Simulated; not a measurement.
# Pb8BrF15: the cost of one run

Program: an electronic-structure code. Level of theory: DFT, PBE, plane-wave PAW, default files, scalar-relativistic, as far as a step names no other. These are calculated values, not measurements.

1 further run of the same task is left out (it didn't finish).

### Step 1. The structure to begin with

It takes space group Cm (No. 8, monoclinic). The conventional cell has a = 12.854 Å, b = 7.782 Å, c = 9.980 Å, α = 90.00°, β = 130.09°, γ = 90.00°. Around Pb (site symmetry m) lie 9 F at 2.48 to 2.84 Å. Pb (site symmetry m) is surrounded by 8 F at 2.48 to 2.84 Å and 1 Br at 2.57 Å. Around Pb (site symmetry 1) lie 8 F at 2.48 to 2.84 Å and 1 Br at 2.84 Å. Pb (site symmetry 1) has 8 F at 2.48 to 2.84 Å and 1 Br at 2.81 Å as nearest neighbours. F (site symmetry m) has 4 Pb at 2.48 to 2.51 Å as nearest neighbours. Only part of the 18 independent sites is listed.

Structure file:

```
CELL_PARAMETERS angstrom
0.00000 3.89098 7.63574
6.42689 0.00000 7.63574
6.42689 3.89098 0.00000
ATOMIC_POSITIONS crystal
Pb 0.04850 0.05450 0.70150
Pb 0.54850 0.55450 0.20150
Pb 0.45150 0.44550 0.79850
Pb 0.95150 0.94550 0.29850
Pb 0.05450 0.54850 0.19550
Pb 0.55450 0.04850 0.69550
Pb 0.44550 0.95150 0.30450
Pb 0.94550 0.45150 0.80450
F 0.34650 0.73850 0.40350
F 0.84650 0.23850 0.90350
F 0.15350 0.76150 0.09650
F 0.65350 0.26150 0.59650
F 0.23850 0.34650 0.01150
F 0.73850 0.84650 0.51150
F 0.26150 0.15350 0.48850
F 0.76150 0.65350 0.98850
Br 0.50650 0.30750 0.24350
F 0.00650 0.80750 0.74350
F 0.99350 0.19250 0.25650
F 0.49350 0.69250 0.75650
F 0.80750 0.50650 0.44250
F 0.30750 0.00650 0.94250
F 0.69250 0.99350 0.05750
F 0.19250 0.49350 0.55750
```

Atom 17 of the input is the impurity.

### Step 2. Single point at the given positions

Contents of input.yaml:

```yaml
crystal:
  lattice:
    - [0.0, 3.89098, 7.63574]
    - [6.42689, 0.0, 7.63574]
    - [6.42689, 3.89098, 0.0]
  atoms:
    - { symbol: Pb, position: [0.0485, 0.0545, 0.7015] }
    - { symbol: Pb, position: [0.5485, 0.5545, 0.2015] }
    - { symbol: Pb, position: [0.4515, 0.4455, 0.7985] }
    - { symbol: Pb, position: [0.9515, 0.9455, 0.2985] }
    - { symbol: Pb, position: [0.0545, 0.5485, 0.1955] }
    - { symbol: Pb, position: [0.5545, 0.0485, 0.6955] }
    - { symbol: Pb, position: [0.4455, 0.9515, 0.3045] }
    - { symbol: Pb, position: [0.9455, 0.4515, 0.8045] }
    - { symbol: F, position: [0.3465, 0.7385, 0.4035] }
    - { symbol: F, position: [0.8465, 0.2385, 0.9035] }
    - { symbol: F, position: [0.1535, 0.7615, 0.0965] }
    - { symbol: F, position: [0.6535, 0.2615, 0.5965] }
    - { symbol: F, position: [0.2385, 0.3465, 0.0115] }
    - { symbol: F, position: [0.7385, 0.8465, 0.5115] }
    - { symbol: F, position: [0.2615, 0.1535, 0.4885] }
    - { symbol: F, position: [0.7615, 0.6535, 0.9885] }
    - { symbol: Br, position: [0.5065, 0.3075, 0.2435] }
    - { symbol: F, position: [0.0065, 0.8075, 0.7435] }
    - { symbol: F, position: [0.9935, 0.1925, 0.2565] }
    - { symbol: F, position: [0.4935, 0.6925, 0.7565] }
    - { symbol: F, position: [0.8075, 0.5065, 0.4425] }
    - { symbol: F, position: [0.3075, 0.0065, 0.9425] }
    - { symbol: F, position: [0.6925, 0.9935, 0.0575] }
    - { symbol: F, position: [0.1925, 0.4935, 0.5575] }
kpoints:
  mp_grid: { grid: [3, 3, 3] }
scf:
  occupations: { method: fermi_dirac, width: 0.01 }
hamiltonian:
  xc: pbe
  pseudopotentials: { kind: paw }
output:
  forces: true
  stress: true
  populations: true
  efg: { quadrupole_moments_barn: { Br: 0.2579 }, contact_densities: true }
```

The run is started by

```sh
$ dft run input.yaml --threads 1 --pin off --max-ram 3072MiB --backend cpu --events-out ev --progress --plain --runs-dir out
```

**Question.** How long does this run take on 1 thread of Arm Neoverse V1, shared host, and how much memory does it need?

About 2 min, with a peak of 0.92 GiB.
